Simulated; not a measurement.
# CuSbRh2: a trial structure relaxed, part 2 of 4

Where does CuSbRh2 go from the start given, MAX phase (211) type (P6_3/mmc, No. 194)?

DFT PBE, scalar-relativistic, plane waves, PAW. Earlier steps stand in the parts before.

**3. A loose first relaxation**

Contents of input.yaml:

```yaml
crystal:
  lattice:
    - [3.0820585232, 0.0, 0.0]
    - [-1.5410292616, 2.669140977, 0.0]
    - [0.0, 0.0, 13.7938283557]
  atoms:
    - { symbol: Cu, position: [0.0, 0.0, 0.5] }
    - { symbol: Cu, position: [0.0, 0.0, 0.0] }
    - { symbol: Sb, position: [0.3333333333, 0.6666666667, 0.75] }
    - { symbol: Sb, position: [0.6666666667, 0.3333333333, 0.25] }
    - { symbol: Rh, position: [0.3333333333, 0.6666666667, 0.414] }
    - { symbol: Rh, position: [0.6666666667, 0.3333333333, 0.914] }
    - { symbol: Rh, position: [0.6666666667, 0.3333333333, 0.586] }
    - { symbol: Rh, position: [0.3333333333, 0.6666666667, 0.086] }
basis:
  ecutwfc: 420
kpoints:
  mp_grid: { grid: [6, 6, 2] }
hamiltonian:
  xc: pbe
scf:
  occupations: { method: gaussian, width: 0.1 }
  lower_state_search: "off"
output:
  forces: true
  stress: true
  eigenvalues: true
relax:
  adjacent_minimum: "off"
  f_tol: 0.04
  max_steps: 70
  cell: { stress_tol: 0.4 }
```

Launch:

```sh
$ dft run input.yaml --threads 1 --pin off --max-ram 2560MiB --backend cpu --events-out ev --progress --plain --runs-dir out
```

The program printed:

```text
Warning: RAYON_NUM_THREADS=1 ignored (pool sized by the plan → 1); use --threads N
Engine: dft, aarch64-unknown-linux-gnu
Pseudopotentials: kind: paw
Pseudopotential: Cu, paw, valence charge 19, recommended cutoff 420 eV (normal), Cu.paw
Pseudopotential: Sb, paw, valence charge 15, recommended cutoff 420 eV (normal), Sb.paw
Pseudopotential: Rh, paw, valence charge 17, recommended cutoff 420 eV (normal), Rh.paw
Functional definition: PBE
  parameter kappa = 0.804
  parameter beta = 0.06672455060314922
  exchange = pbe_x(kappa = kappa, mu = beta*pi^2/3)
  correlation = pbe_c(beta = beta)
Crystal: 8 atoms, lattice volume = 113.474 Å³
Basis set: ecut = 420 eV, 2207 PW (Γ), exchange–correlation on 48×48×192 points (8 copies of the dense FFT grid, shifted against one another)
Bands: 82, of which v1, the nominal top of the filled ones, is band 68 counted from 1 (67 counted from 0)
Symmetry: 24 space group operations
Space group: P63/mmc (ITA 194), of the structure as read, at distance tolerance 4.8e-5 Å
k-points: 14 of 72
Non-local potential: Cu, projectors of the file, l = 0: 3, l = 1: 2, l = 2: 3, l = 3: 1
Non-local potential: Sb, projectors of the file, l = 0: 2, l = 1: 2, l = 2: 2, l = 3: 2
Non-local potential: Rh, projectors of the file, l = 0: 3, l = 1: 2, l = 2: 2, l = 3: 1
PAW form: soft (Blöchl's): semilocal exchange-correlation on the pseudo side does not see the compensation charge
PAW one-centre angular grid: Cu, 590 points (default); XC on 64 Gauss nodes
PAW one-centre angular grid: Sb, 590 points (default); XC on 64 Gauss nodes
PAW one-centre angular grid: Rh, 590 points (default); XC on 64 Gauss nodes
Initial density: superposition of atomic densities (neutral atoms: chi_scale 0, normalization atom), corrected by the library's trained network
Initial wavefunctions: pseudopotential atomic-orbital guess
Functional: x = pbe(κ = 0.804, μ = 0.2195149727645171), c = pbe(β = 0.06672455060314922)
SCF iter   1: F=—  HF=-51820.891450 eV  |F-HF|=—  |Δ(HF+E_count)|=         —  Δρ=2.50e-2  dr2=5.97e-1  ethr=1.77e-3  ⟨swp⟩=5.4  Hψ=4115  notcnv=0  defer=33
preconditioner: auto → Kerker (q_TF=auto, 2.812 Å⁻¹)  [metal: Δε(μ)=0.046 eV  Ē_g=14.280 eV  σ=0.100 eV  W_gap=0.25  n_scr=54 (ndim 8)  ℏωp=32.7 eV  f_vac=0.000  D(μ)=6.48/eV (n_scr^D=68)]
SCF iter   2: F=—  HF=-51820.829740 eV  |F-HF|=—  |Δ(HF+E_count)|=   6.17e-2  Δρ=9.09e-3  dr2=1.27e-1  ethr=4.39e-4  ⟨swp⟩=2.1  Hψ=1434  notcnv=0  defer=61
SCF iter   3: F=—  HF=-51820.810118 eV  |F-HF|=—  |Δ(HF+E_count)|=   1.96e-2  Δρ=4.48e-3  dr2=4.93e-2  ethr=9.33e-5  ⟨swp⟩=1.6  Hψ=1095  notcnv=0  defer=61
SCF iter   4: F=—  HF=-51820.805535 eV  |F-HF|=—  |Δ(HF+E_count)|=   4.58e-3  Δρ=1.35e-3  dr2=6.31e-3  ethr=3.63e-5  ⟨swp⟩=1.4  Hψ=1087  notcnv=0  defer=61
SCF iter   5: F=—  HF=-51820.805188 eV  |F-HF|=—  |Δ(HF+E_count)|=   3.47e-4  Δρ=4.39e-4  dr2=2.88e-4  ethr=4.64e-6  ⟨swp⟩=2.1  Hψ=1278  notcnv=0  defer=61
SCF iter   6: F=—  HF=-51820.805148 eV  |F-HF|=—  |Δ(HF+E_count)|=   4.03e-5  Δρ=1.13e-4  dr2=2.01e-5  ethr=2.12e-7  ⟨swp⟩=2.1  Hψ=1590  notcnv=0  defer=61
SCF iter   7: F=—  HF=-51820.805129 eV  |F-HF|=—  |Δ(HF+E_count)|=   1.94e-5  Δρ=3.62e-5  dr2=2.32e-6  ethr=1.48e-8  ⟨swp⟩=2.4  Hψ=1818  notcnv=0  defer=61
SCF iter   8: F=—  HF=-51820.805128 eV  |F-HF|=—  |Δ(HF+E_count)|=   4.13e-7  Δρ=1.53e-5  dr2=1.50e-7  ethr=1.70e-9  ⟨swp⟩=2.2  Hψ=1735  notcnv=0  defer=61
SCF iter   9: F=-51820.805128 eV  HF=-51820.805128 eV  |F-HF|=4.93e-9  |Δ(HF+E_count)|=   9.52e-9  Δρ=3.44e-6  dr2=7.72e-9  ethr=7.35e-11  ⟨swp⟩=9.6  Hψ=5189  notcnv=0
SCF 1 converged in 9 iterations: F = -51820.805128 eV  dr2 = 7.72e-9
relax step   1: F+E_penalty+E_count = -51820.80512813 eV  Δ(F+E_penalty+E_count) = +0.000e0 eV  max|allowed force component| = 8.147e0 eV/Å  Δτ_max = 0.0000 Å  P = +58.616 GPa  Ω = 113.474 Å³  (9 SCF iters, dr2 threshold 1.00e-7 eV, accepted)
Crystal: 8 atoms, lattice volume = 127.597 Å³
Basis set: ecut = 420 eV, 2555 PW (Γ), exchange–correlation on 48×48×192 points (8 copies of the dense FFT grid, shifted against one another)
Initial density: handed on by an earlier stage of this run
Initial wavefunctions: those handed on with the density
iter 1 solved again at ethr=5.84e-4 eV; its pass at ethr=3.10e-3 eV (dr2=7.94e-1 eV) is discarded
SCF iter   1: F=—  HF=-51827.182494 eV  |F-HF|=—  |Δ(HF+E_count)|=         —  Δρ=3.51e-2  dr2=7.96e-1  ethr=5.84e-4  ⟨swp⟩=1.5  Hψ=5889  notcnv=0
preconditioner: auto → Kerker (q_TF=auto, 2.757 Å⁻¹)  [metal: Δε(μ)=0.008 eV  Ē_g=13.467 eV  σ=0.100 eV  W_gap=0.05  n_scr=54 (ndim 8)  ℏωp=30.8 eV  f_vac=0.000  D(μ)=11.58/eV (n_scr^D=138)]
SCF iter   2: F=—  HF=-51827.115414 eV  |F-HF|=—  |Δ(HF+E_count)|=   6.71e-2  Δρ=1.29e-2  dr2=6.31e-2  ethr=5.84e-4  ⟨swp⟩=2.0  Hψ=1404  notcnv=0
SCF iter   3: F=—  HF=-51827.109562 eV  |F-HF|=—  |Δ(HF+E_count)|=   5.85e-3  Δρ=5.60e-3  dr2=2.01e-2  ethr=4.64e-5  ⟨swp⟩=2.0  Hψ=1641  notcnv=0
SCF iter   4: F=—  HF=-51827.111418 eV  |F-HF|=—  |Δ(HF+E_count)|=   1.86e-3  Δρ=2.63e-3  dr2=1.03e-2  ethr=1.48e-5  ⟨swp⟩=2.0  Hψ=1456  notcnv=0
SCF iter   5: F=—  HF=-51827.110849 eV  |F-HF|=—  |Δ(HF+E_count)|=   5.69e-4  Δρ=1.04e-3  dr2=1.76e-3  ethr=7.57e-6  ⟨swp⟩=1.0  Hψ=1153  notcnv=0
SCF iter   6: F=—  HF=-51827.110681 eV  |F-HF|=—  |Δ(HF+E_count)|=   1.67e-4  Δρ=2.39e-4  dr2=1.67e-4  ethr=1.30e-6  ⟨swp⟩=1.6  Hψ=1182  notcnv=0
SCF iter   7: F=—  HF=-51827.110630 eV  |F-HF|=—  |Δ(HF+E_count)|=   5.14e-5  Δρ=6.70e-5  dr2=7.52e-6  ethr=1.23e-7  ⟨swp⟩=2.1  Hψ=1465  notcnv=0
SCF iter   8: F=-51827.110630 eV  HF=-51827.110630 eV  |F-HF|=1.54e-7  |Δ(HF+E_count)|=   4.29e-7  Δρ=1.89e-5  dr2=4.01e-7  ethr=5.88e-10  ⟨swp⟩=6.7  Hψ=5679  notcnv=0
SCF 2 converged in 8 iterations: F = -51827.110630 eV  dr2 = 4.01e-7
relax step   2: F+E_penalty+E_count = -51827.11062952 eV  Δ(F+E_penalty+E_count) = -6.306e0 eV  max|allowed force component| = 3.635e0 eV/Å  Δτ_max = 0.1503 Å  P = +12.590 GPa  Ω = 127.597 Å³  energy of the carried Pulay correction = -1.043e-2 eV  (8 SCF iters, dr2 threshold 8.00e-7 eV, accepted)
Crystal: 8 atoms, lattice volume = 125.061 Å³
Basis set: ecut = 420 eV, 2483 PW (Γ), exchange–correlation on 48×48×192 points (8 copies of the dense FFT grid, shifted against one another)
iter 1 solved again at ethr=5.64e-4 eV; its pass at ethr=3.10e-3 eV (dr2=7.66e-1 eV) is discarded
SCF iter   1: F=—  HF=-51829.261045 eV  |F-HF|=—  |Δ(HF+E_count)|=         —  Δρ=3.61e-2  dr2=7.69e-1  ethr=5.64e-4  ⟨swp⟩=2.2  Hψ=4899  notcnv=0
preconditioner: auto → Kerker (q_TF=auto, 2.767 Å⁻¹)  [metal: Δε(μ)=0.038 eV  Ē_g=13.605 eV  σ=0.100 eV  W_gap=0.21  n_scr=54 (ndim 8)  ℏωp=31.1 eV  f_vac=0.000  D(μ)=9.73/eV (n_scr^D=94)]
SCF iter   2: F=—  HF=-51829.188026 eV  |F-HF|=—  |Δ(HF+E_count)|=   7.30e-2  Δρ=1.47e-2  dr2=8.59e-2  ethr=5.64e-4  ⟨swp⟩=2.1  Hψ=1573  notcnv=0  defer=1
SCF iter   3: F=—  HF=-51829.177188 eV  |F-HF|=—  |Δ(HF+E_count)|=   1.08e-2  Δρ=6.10e-3  dr2=2.20e-2  ethr=6.32e-5  ⟨swp⟩=2.0  Hψ=1604  notcnv=0  defer=1
SCF iter   4: F=—  HF=-51829.176872 eV  |F-HF|=—  |Δ(HF+E_count)|=   3.17e-4  Δρ=2.23e-3  dr2=7.06e-3  ethr=1.62e-5  ⟨swp⟩=2.0  Hψ=1441  notcnv=0  defer=1
SCF iter   5: F=—  HF=-51829.176587 eV  |F-HF|=—  |Δ(HF+E_count)|=   2.84e-4  Δρ=6.82e-4  dr2=1.29e-3  ethr=5.19e-6  ⟨swp⟩=1.1  Hψ=1138  notcnv=0  defer=1
SCF iter   6: F=—  HF=-51829.176500 eV  |F-HF|=—  |Δ(HF+E_count)|=   8.73e-5  Δρ=1.94e-4  dr2=1.03e-4  ethr=9.47e-7  ⟨swp⟩=2.1  Hψ=1389  notcnv=0  defer=1
SCF iter   7: F=—  HF=-51829.176439 eV  |F-HF|=—  |Δ(HF+E_count)|=   6.04e-5  Δρ=6.76e-5  dr2=5.59e-6  ethr=7.56e-8  ⟨swp⟩=2.0  Hψ=1970  notcnv=0  defer=1
SCF iter   8: F=—  HF=-51829.176439 eV  |F-HF|=—  |Δ(HF+E_count)|=   3.17e-7  Δρ=2.04e-5  dr2=5.67e-7  ethr=5.88e-10  ⟨swp⟩=8.3  Hψ=5345  notcnv=0
SCF iter   9: F=-51829.176439 eV  HF=-51829.176439 eV  |F-HF|=6.57e-8  |Δ(HF+E_count)|=   4.82e-8  Δρ=8.86e-6  dr2=1.10e-7  ethr=4.17e-10  ⟨swp⟩=3.9  Hψ=3300  notcnv=0
SCF 3 converged in 9 iterations: F = -51829.176439 eV  dr2 = 1.10e-7
relax step   3: F+E_penalty+E_count = -51829.17643903 eV  Δ(F+E_penalty+E_count) = -2.066e0 eV  max|allowed force component| = 1.828e0 eV/Å  Δτ_max = 0.1958 Å  P = +10.249 GPa  Ω = 125.061 Å³  energy of the carried Pulay correction = -8.649e-3 eV  (9 SCF iters, dr2 threshold 8.00e-7 eV, accepted)
[... 13 lines left out ...]
relax step   4: F+E_penalty+E_count = -51829.92236500 eV  Δ(F+E_penalty+E_count) = -7.459e-1 eV  max|allowed force component| = 2.672e-1 eV/Å  Δτ_max = 0.1801 Å  P = +8.068 GPa  Ω = 127.064 Å³  energy of the carried Pulay correction = -1.006e-2 eV  (8 SCF iters, dr2 threshold 8.00e-7 eV, accepted)
[... 12 lines left out ...]
relax step   5: F+E_penalty+E_count = -51830.05682032 eV  Δ(F+E_penalty+E_count) = -1.345e-1 eV  max|allowed force component| = 2.305e-1 eV/Å  Δτ_max = 0.0157 Å  P = -1.289 GPa  Ω = 134.008 Å³  energy of the carried Pulay correction = -1.478e-2 eV  (7 SCF iters, dr2 threshold 8.00e-7 eV, accepted)
[... 10 lines left out ...]
relax step   6: F+E_penalty+E_count = -51830.06974602 eV  Δ(F+E_penalty+E_count) = -1.293e-2 eV  max|allowed force component| = 1.211e-2 eV/Å  Δτ_max = 0.0177 Å  P = -0.113 GPa  Ω = 133.163 Å³  energy of the carried Pulay correction = -1.422e-2 eV  (6 SCF iters, dr2 threshold 8.00e-7 eV, accepted)
Basis set: ecut = 420 eV, 2665 PW (Γ), exchange–correlation on 48×48×200 points (8 copies of the dense FFT grid, shifted against one another)
Initial wavefunctions: pseudopotential atomic-orbital guess (no wavefunctions were taken with the density)
iter 1 solved again at ethr=2.07e-7 eV; its pass at ethr=3.10e-3 eV (dr2=2.82e-4 eV) is discarded
SCF iter   1: F=—  HF=-51830.064730 eV  |F-HF|=—  |Δ(HF+E_count)|=         —  Δρ=1.99e-3  dr2=1.39e-4  ethr=2.07e-7  ⟨swp⟩=3.0  Hψ=7247  notcnv=0
preconditioner: auto → Kerker (q_TF=auto, 2.738 Å⁻¹)  [metal: Δε(μ)=0.023 eV  Ē_g=13.301 eV  σ=0.100 eV  W_gap=0.13  n_scr=54 (ndim 8)  ℏωp=30.2 eV  f_vac=0.000  D(μ)=7.46/eV (n_scr^D=80)]
SCF iter   2: F=—  HF=-51830.078894 eV  |F-HF|=—  |Δ(HF+E_count)|=   1.42e-2  Δρ=1.03e-3  dr2=5.77e-5  ethr=1.02e-7  ⟨swp⟩=2.0  Hψ=1455  notcnv=0
SCF iter   3: F=—  HF=-51830.083657 eV  |F-HF|=—  |Δ(HF+E_count)|=   4.76e-3  Δρ=1.52e-4  dr2=3.98e-6  ethr=4.25e-8  ⟨swp⟩=2.0  Hψ=1522  notcnv=0
SCF iter   4: F=—  HF=-51830.083723 eV  |F-HF|=—  |Δ(HF+E_count)|=   6.70e-5  Δρ=1.03e-5  dr2=2.18e-7  ethr=2.92e-9  ⟨swp⟩=2.0  Hψ=2107  notcnv=0
SCF iter   5: F=—  HF=-51830.083723 eV  |F-HF|=—  |Δ(HF+E_count)|=   1.64e-8  Δρ=7.64e-6  dr2=4.57e-8  ethr=1.60e-10  ⟨swp⟩=2.0  Hψ=1486  notcnv=0
SCF iter   6: F=—  HF=-51830.083724 eV  |F-HF|=—  |Δ(HF+E_count)|=   1.58e-7  Δρ=3.60e-6  dr2=7.52e-9  ethr=3.36e-11  ⟨swp⟩=2.0  Hψ=2090  notcnv=0
SCF iter   7: F=-51830.083724 eV  HF=-51830.083724 eV  |F-HF|=7.71e-10  |Δ(HF+E_count)|=   3.14e-8  Δρ=4.91e-7  dr2=1.08e-9  ethr=3.76e-12  ⟨swp⟩=5.0  Hψ=3721  notcnv=0
SCF 7 converged in 7 iterations: F = -51830.083724 eV  dr2 = 1.08e-9
relax step   7: F+E_penalty+E_count = -51830.08372366 eV  Δ(F+E_penalty+E_count) = -1.398e-2 eV  max|allowed force component| = 1.385e-2 eV/Å  Δτ_max = 0.0000 Å  P = -0.034 GPa  Ω = 133.163 Å³  stress off target by 6.53e-2 GPa  SCF on the basis re-selected at this cell (its energy is not comparable with the rows above)  (7 SCF iters)
basis re-selected at this cell: Δ(F+E_penalty+E_count) = -1.398e-2 eV, ΔP = +0.079 GPa vs the last step (what re-selecting the basis moved, of the pressure what is left beyond the Pulay correction that the steps carried, after the strain that the cell walked since its last selection, with what the two solves' SCF thresholds leave and, on support functions, any second-order correction that the steps lacked; it is no measure of the basis error at this ecutwfc). The dense FFT grid was sized anew with the basis: this SCF ran on 24×24×100 points, the steps before it on 24×24×96, so part of this shift can come from that change (see relax.cell in the input reference). This SCF's stress stands 6.53e-2 GPa from its target on what of the cell is left free (relax.cell.stress_tol is 4.00e-1 GPa) and its largest allowed force component is 1.38e-2 eV/Å (relax.f_tol is 4.00e-2 eV/Å): within both
SCF converged after 7 iterations
Free energy (F): -51830.083724 eV
Harris-Foulkes:  -51830.083724 eV  (|F-HF|=7.71e-10)
Internal energy: -51830.046404 eV  (E = F + TS)
E sigma→0 (E₀):  -51830.065064 eV
Entropy (-TS):   -0.037319 eV (-4.665 meV/atom)
Fermi energy:    16.394389 eV
--- Per-component energies (eV) ---
  E_band       = -1541.437070
  E_kinetic    = 3319.840672
  E_local      = -19333.892931  (includes V_loc(G=0)·N_el)
  E_nonlocal   = 2947.230066
  E_hartree    = 8035.642087
  E_xc         = -1341.847829
  E_vxc        = -1535.673287  (∫ρ·V_xc dr)
  E_paw        = -26843.645250  (= ΣΔE_a)
  E_vpaw       = -3010.231238  (= ΣTr[D̂ρ^β])
  E_aug_tail   = 0.003935  (compensation charges beyond the density's cutoff)
  E_ewald      = -18613.377155
  E_smearing   = -0.037319  (= −TS)
  E_closure    = -0.000000  (closes the sum)
  Σ components = -51830.083724   (vs F -51830.083724, Δ=0.00e0)
--- Forces (eV/Å), atoms counted from 1 ---
  atom   1  Cu     0.00000000     0.00000000     0.00000000
  atom   2  Cu     0.00000000     0.00000000     0.00000000
  atom   3  Sb     0.00000000     0.00000000     0.00000000
  atom   4  Sb     0.00000000    -0.00000000     0.00000000
  atom   5  Rh    -0.00000000     0.00000000    -0.01384847
  atom   6  Rh    -0.00000000    -0.00000000    -0.01384847
  atom   7  Rh    -0.00000000    -0.00000000     0.01384847
  atom   8  Rh    -0.00000000     0.00000000     0.01384847
  max |Σ_I F_I| component: 9.25e-18 eV/Å
--- Stress (GPa, compression-positive) ---
       -0.018401       0.000000       0.000000
        0.000000      -0.018401       0.000000
        0.000000       0.000000      -0.065273
  P = ⅓ Tr σ = -0.0340 GPa (-0.340 kbar)
--- Band table (eV; the first three rows and the last of 14) ---
  k-point 0: bands = ["-95.1031", "-95.1031", "-61.4869", "-61.4869", "-61.4866", "-61.4865", "-52.5511", "-52.5510", "-52.4535", "-52.4535", "-52.4535", "-52.4535", "-29.5574", "-29.5539", "-29.5475", "-29.5440", "-29.3248", "-29.3248", "-29.3246", "-29.3246", "-29.3245", "-29.3245", "-29.3242", "-29.3242", "-13.0192", "-13.0192", "-13.0192", "-13.0192", "-12.8962", "-12.8962", "-12.8763", "-12.8763", "-12.8763", "-12.8763", "3.6873", "3.7140", "9.5512", "10.3644", "11.1600", "12.4461", "12.6869", "12.7064", "13.4115", "13.4115", "13.6620", "13.6620", "13.9948", "13.9948", "14.0610", "14.0610", "14.1013", "14.1013", "14.4394", "14.4394", "14.6395", "14.7438", "14.9143", "14.9143", "15.1130", "15.1130", "15.1820", "15.3728", "15.3822", "15.3822", "15.4737", "15.4737", "15.6840", "15.6840", "16.0105", "16.0105", "16.9980", "18.6417", "22.3319", "22.3319", "22.4863", "22.4863", "24.2970", "25.9334", "26.3029", "27.5373", "27.5373", "27.5432"]
  k-point 1: bands = ["-95.1031", "-95.1031", "-61.4869", "-61.4869", "-61.4865", "-61.4865", "-52.5511", "-52.5511", "-52.4535", "-52.4535", "-52.4535", "-52.4535", "-29.5560", "-29.5560", "-29.5454", "-29.5454", "-29.3247", "-29.3247", "-29.3247", "-29.3247", "-29.3243", "-29.3243", "-29.3243", "-29.3243", "-13.0192", "-13.0192", "-13.0192", "-13.0192", "-12.8962", "-12.8962", "-12.8763", "-12.8763", "-12.8763", "-12.8763", "3.7006", "3.7006", "9.8408", "9.8408", "11.8948", "11.8948", "12.7123", "12.7123", "13.5031", "13.5031", "13.5031", "13.5031", "14.0769", "14.0769", "14.0769", "14.0769", "14.2473", "14.2473", "14.2473", "14.2473", "14.6477", "14.6477", "14.9935", "14.9935", "14.9935", "14.9935", "15.2701", "15.2701", "15.4361", "15.4361", "15.4361", "15.4361", "15.8666", "15.8666", "15.8666", "15.8666", "17.8256", "17.8256", "22.4089", "22.4089", "22.4089", "22.4089", "25.3634", "25.3634", "26.4703", "26.4703", "27.5374", "27.5374"]
  k-point 2: bands = ["-95.1030", "-95.1030", "-61.4855", "-61.4855", "-61.4851", "-61.4851", "-52.5510", "-52.5510", "-52.4544", "-52.4544", "-52.4538", "-52.4538", "-29.5544", "-29.5514", "-29.5453", "-29.5423", "-29.3441", "-29.3440", "-29.3435", "-29.3434", "-29.3296", "-29.3296", "-29.3293", "-29.3292", "-13.0222", "-13.0222", "-12.9922", "-12.9922", "-12.8867", "-12.8867", "-12.8792", "-12.8792", "-12.8789", "-12.8789", "4.1788", "4.1994", "10.1517", "10.8599", "11.4727", "12.5422", "12.9009", "12.9538", "13.1774", "13.4629", "13.4888", "13.5074", "13.6561", "13.7368", "13.8671", "13.9901", "14.0556", "14.2869", "14.3072", "14.3156", "14.4887", "14.7150", "14.7448", "15.0366", "15.0492", "15.0563", "15.1855", "15.2541", "15.3833", "15.4486", "15.4653", "15.5782", "15.6256", "15.7211", "16.0222", "16.5664", "17.8860", "19.7976", "19.9320", "19.9727", "21.4926", "21.6350", "24.0439", "24.9419", "25.7166", "25.8213", "26.5460", "27.0063"]
  k-point 13: bands = ["-95.1028", "-95.1028", "-61.4804", "-61.4804", "-61.4802", "-61.4802", "-52.5508", "-52.5508", "-52.4561", "-52.4561", "-52.4561", "-52.4561", "-29.5432", "-29.5432", "-29.5369", "-29.5369", "-29.3801", "-29.3801", "-29.3787", "-29.3787", "-29.3781", "-29.3781", "-29.3775", "-29.3775", "-12.9644", "-12.9644", "-12.9621", "-12.9621", "-12.9085", "-12.9085", "-12.9020", "-12.9020", "-12.8248", "-12.8248", "7.4599", "7.4599", "10.8888", "10.8888", "11.1159", "11.1159", "12.2430", "12.2430", "13.0380", "13.0380", "13.4683", "13.4683", "13.5206", "13.5206", "13.9665", "13.9665", "14.0976", "14.0976", "14.2053", "14.2053", "14.4387", "14.4387", "15.3264", "15.3264", "15.3959", "15.3959", "15.4261", "15.4261", "15.5461", "15.5461", "16.3647", "16.3647", "16.6559", "16.6559", "16.8813", "16.8813", "18.5782", "18.5782", "19.6439", "19.6439", "19.6477", "19.6477", "21.0522", "21.0522", "22.0285", "22.0285", "22.0306", "22.0306"]
--- Relaxed structure (6 steps of the walk, 6 accepted, 1 SCFs on fresh bases) ---
  F+E_penalty+E_count = -51830.08372366 eV   max|allowed force component| = 1.385e-2 eV/Å   (the final SCF, on the basis selected at the relaxed cell)
  cell:  # Å, volume = 133.1634 Å³
    - [3.244142963820673, 0.0, 0.0]
    - [-1.6220714819103366, 2.809510220177244, 0.0]
    - [0.0, 0.0, 14.610138861729757]
  atoms:
    - { symbol: Cu, position: [5.821089156107993e-34, 1.2795138773078127e-34, 0.49999999999999994] }
    - { symbol: Cu, position: [2.988230711335435e-34, 9.253134317859804e-35, 7.545650552886445e-19] }
    - { symbol: Sb, position: [0.3333333333333333, 0.6666666666666666, 0.7499999999999999] }
    - { symbol: Sb, position: [0.6666666666666666, 0.3333333333333333, 0.24999999999999997] }
    - { symbol: Rh, position: [0.3333333333333333, 0.6666666666666666, 0.3757047168132998] }
    - { symbol: Rh, position: [0.6666666666666666, 0.3333333333333333, 0.8757047168132995] }
    - { symbol: Rh, position: [0.6666666666666666, 0.3333333333333333, 0.6242952831867001] }
    - { symbol: Rh, position: [0.3333333333333333, 0.6666666666666666, 0.1242952831867001] }
```

Wall time 2 min (1 thread of Arm Neoverse N1, shared host); peak memory 0.49 GiB.

Relaxation path:

| step | E - E(step 1) (eV/cell) | largest force component (eV/Å) | pressure (GPa) | volume (Å³) |
| --- | --- | --- | --- | --- |
| 1 | 0.0000 | 8.1475 | 58.62 | 113.47 |
| 2 | -6.3055 | 3.6349 | 12.59 | 127.60 |
| 3 | -8.3713 | 1.8280 | 10.25 | 125.06 |
| 4 | -9.1172 | 0.2672 | 8.07 | 127.06 |
| 5 | -9.2517 | 0.2305 | -1.29 | 134.01 |
| 6 | -9.2646 | 0.0121 | -0.11 | 133.16 |
| 7 | -9.2786 | 0.0138 | -0.03 | 133.16 |

Step 1 is the start. Step 7 repeats the geometry before it on a plane-wave basis chosen anew for that cell, so its energy need not be comparable with the rows above.

|  | before | after | change |
| --- | --- | --- | --- |
| a (Å) | 3.082 | 3.244 | +5.3 % |
| b (Å) | 3.082 | 3.244 | +5.3 % |
| c (Å) | 13.794 | 14.610 | +5.9 % |
| volume (Å³/atom) | 14.18 | 16.65 | +17.4 % |
| shortest distance (Å) | 2.139 | 2.609 | +22.0 % |
| space group (0.01 Å) | P6_3/mmc | P6_3/mmc | same |

Forces and stress were held to the start's 24 operations: a distortion of lower symmetry was not tested.

(Part 2 of 4 ends here.)
